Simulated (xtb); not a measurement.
# GFN2-xTB run of AlSi2H5O2 (SMILES [SiH3][Al]1[O][SiH2][O]1)

What is the energy difference between two shapes of AlSi2H5O2 at GFN2-xTB? 

The calculation is run with xtb 6.7.1.

9 further runs of the same task are left out: 3 that didn't finish, 6 set aside as unsound or not needed.

### Step 1. Starting point

AlSi2H5O2 has 10 atoms, charge 0, and is taken as a singlet. SMILES: `[SiH3][Al]1[O][SiH2][O]1`. Geometry: optimised at GFN2-xTB.

Some angles: Si1–Al2–O3 136.3°, Si1–Al2–Si4 179.6°, Si1–Al2–O5 136.7°, O3–Al2–Si4 43.5°, O3–Al2–O5 87.0°, Si4–Al2–O5 43.5°, Al2–O3–Si4 90.4°, Al2–Si4–O3 46.1°, Al2–Si4–O5 46.1°, O3–Si4–O5 92.2°.

### Step 2. Energy and forces at GFN2-xTB

File mol.coord:

```
$coord
     -4.357181209798     -0.083699749512     -1.136110905030  si
     -0.018834900284     -0.004748881751      0.005712642075  al
      2.471236427148     -2.199108306297      0.132220357488  o
      4.445516457494      0.066197106146      1.146479832275  si
      2.157022215776      2.263272067133      1.074284735410  o
     -5.879463317573      1.753461753231      0.302775699140  h
     -5.529905558492     -2.573519743369     -0.698459783197  h
     -4.814950355954      0.500354124374     -3.824265214571  h
      5.287869436450     -0.417192946808      3.714555274680  h
      6.395539963304      0.598041626660     -0.711712432509  h
$end
```

Started as:

```bash
$ xtb mol.coord --grad --json --gfn 2 --parallel 1 | tee mol.out
```

The program printed, cut to the lines that bear on the results:

```text
* xtb version 6.7.1
[...]
          :  # basis functions                  43          :
[...]
          :  # electrons                        28          :
[...]
          :  Hamiltonian                  GFN2-xTB          :
[...]
          :  net charge                          0          :
          :  unpaired electrons                  0          :
[...]
   *** convergence criteria satisfied after 14 iterations ***
[...]
         ::                     SUMMARY                     ::
         :::::::::::::::::::::::::::::::::::::::::::::::::::::
         :: total energy             -15.367209042175 Eh    ::
         :: gradient norm              0.000818648186 Eh/a0 ::
         :: HOMO-LUMO gap              3.847874976885 eV    ::
         ::.................................................::
         :: SCC energy               -15.460692934332 Eh    ::
         :: -> isotropic ES            0.109170167943 Eh    ::
         :: -> anisotropic ES          0.002026869240 Eh    ::
         :: -> anisotropic XC         -0.000766581962 Eh    ::
         :: -> dispersion             -0.006254114677 Eh    ::
         :: repulsion energy           0.093483892157 Eh    ::
         :: add. restraining           0.000000000000 Eh    ::
         :: total charge               0.000000000000 e     ::
         :::::::::::::::::::::::::::::::::::::::::::::::::::::
[...]
        14        2.0000           -0.3817512             -10.3880 (HOMO)
        15                         -0.2403444              -6.5401 (LUMO)
[...]
     #   Z          covCN         q      C6AA      α(0)
     1  14          3.657     0.396   100.064    19.175
     2  13          3.272     0.404    92.578    19.607
     3   8          1.501    -0.502    23.075     6.478
     4  14          4.272     0.636    93.442    18.484
     5   8          1.501    -0.502    23.070     6.477
     6   1          0.915    -0.095     5.402     3.635
     7   1          0.915    -0.095     5.397     3.634
     8   1          0.915    -0.095     5.400     3.635
     9   1          0.921    -0.073     4.696     3.389
    10   1          0.921    -0.073     4.709     3.394
[...]
     #   Z sym  total        # sym  WBO       # sym  WBO       # sym  WBO
 ---------------------------------------------------------------------------
     1  14      3.554 --     2      0.888     8      0.858     6      0.854
                             7      0.854
     2  13      3.503 --     5      1.135     3      1.132     1      0.888
                             4      0.118
     3   8      2.290 --     2      1.132     4      0.974
     4  14      3.826 --     3      0.974     5      0.971     9      0.876
                            10      0.876     2      0.118
     5   8      2.290 --     2      1.135     4      0.971
     6   1      0.989 --     1      0.854
     7   1      0.989 --     1      0.854
     8   1      0.989 --     1      0.858
     9   1      0.992 --     4      0.876
    10   1      0.992 --     4      0.876
[...]
molecular dipole:
                 x           y           z       tot (Debye)
 q only:       -0.539      -0.008      -0.141
   full:       -0.551      -0.007      -0.142       1.446
molecular quadrupole (traceless):
[...]
          | TOTAL ENERGY              -15.367209042175 Eh   |
          | GRADIENT NORM               0.000818648186 Eh/α |
          | HOMO-LUMO GAP               3.847874976885 eV   |
           -------------------------------------------------
[...]
```

Standard error:

```text
normal termination of xtb
```

Run time: 0.038 s. Hardware: 1 thread of Arm Neoverse N1, shared host.

### Step 3. The distorted shape

File xtb.inp:

```
$scc
   guess=gasteiger
$end
```

File start.xyz:

```xyz
10
start
Si    -2.30572100    -0.04429200    -0.60120400
Al    -0.00996700    -0.00251300     0.00302300
O      1.30772200    -1.16371800     0.06996800
Si     2.17079000     0.20944900     0.60096000
O      1.14144700     1.19767200     0.56848700
H     -3.11127800     0.92789200     0.16022200
H     -2.92630000    -1.36184800    -0.36960900
H     -2.54796200     0.26477600    -2.02371400
H      2.79822000    -0.22076900     1.96565800
H      3.38437400     0.31647000    -0.37662200
```

Started as:

```bash
$ xtb start.xyz --grad --cma --molden --gfn 2 --chrg 0 -I xtb.inp -P 1 | tee start.out
```

The program printed, cut to the lines that bear on the results:

```text
* xtb version 6.7.1
[...]
          :  # basis functions                  43          :
[...]
          :  # electrons                        28          :
[...]
          :  Hamiltonian                  GFN2-xTB          :
[...]
          :  net charge                          0          :
          :  unpaired electrons                  0          :
[...]
   *** convergence criteria satisfied after 15 iterations ***
[...]
         ::                     SUMMARY                     ::
         :::::::::::::::::::::::::::::::::::::::::::::::::::::
         :: total energy             -15.307328130027 Eh    ::
         :: gradient norm              0.441769947076 Eh/a0 ::
         :: HOMO-LUMO gap              3.738537485521 eV    ::
         ::.................................................::
         :: SCC energy               -15.461653365159 Eh    ::
         :: -> isotropic ES            0.101390270906 Eh    ::
         :: -> anisotropic ES          0.002678470570 Eh    ::
         :: -> anisotropic XC         -0.001777750763 Eh    ::
         :: -> dispersion             -0.006434572593 Eh    ::
         :: repulsion energy           0.154325235132 Eh    ::
         :: add. restraining           0.000000000000 Eh    ::
         :: total charge              -0.000000000000 e     ::
         :::::::::::::::::::::::::::::::::::::::::::::::::::::
[...]
        14        2.0000           -0.3907585             -10.6331 (HOMO)
        15                         -0.2533698              -6.8945 (LUMO)
[...]
     #   Z          covCN         q      C6AA      α(0)
     1  14          3.657     0.399    99.979    19.167
     2  13          3.306     0.417    92.309    19.578
     3   8          1.499    -0.517    23.404     6.524
     4  14          4.208     0.630    93.584    18.498
     5   8          1.504    -0.426    21.483     6.251
     6   1          0.915    -0.088     5.154     3.551
     7   1          0.915    -0.095     5.408     3.637
     8   1          0.915    -0.092     5.279     3.594
     9   1          0.871    -0.114     6.092     3.865
    10   1          0.871    -0.114     6.108     3.870
[...]
          | TOTAL ENERGY              -15.307328130027 Eh   |
          | GRADIENT NORM               0.441769947076 Eh/α |
          | HOMO-LUMO GAP               3.738537485521 eV   |
           -------------------------------------------------
[...]
```

Standard error:

```text
normal termination of xtb
```

Run time: 0.038 s. Hardware: 1 thread of Arm Neoverse N1, shared host.

### Step 4. Summary of results

At GFN2-xTB:

| quantity | value |
| --- | --- |
| first shape: total energy | -15.36721 Eh |
| first shape: dipole moment | 1.45 D |
| first shape: HOMO energy | -10.39 eV |
| first shape: LUMO energy | -6.54 eV |
| first shape: HOMO–LUMO gap | 3.85 eV |
| first shape: dispersion energy | -16.42 kJ/mol |
| first shape: largest force on an atom | 0.020 eV/Å |
| first shape: mean polarisability (D4 model) | 87.9 bohr³ |
| distorted shape: total energy | -15.30733 Eh |
| distorted shape: dipole moment | 3.83 D |
| distorted shape: HOMO energy | -10.63 eV |
| distorted shape: LUMO energy | -6.89 eV |
| distorted shape: HOMO–LUMO gap | 3.74 eV |
| distorted shape: dispersion energy | -16.89 kJ/mol |
| distorted shape: largest force on an atom | 17.660 eV/Å |
| distorted shape: mean polarisability (D4 model) | 88.5 bohr³ |
| energy change with the atoms displaced | 1.629 eV |

With the atoms displaced the energy rises by 1.63 eV (157 kJ/mol).
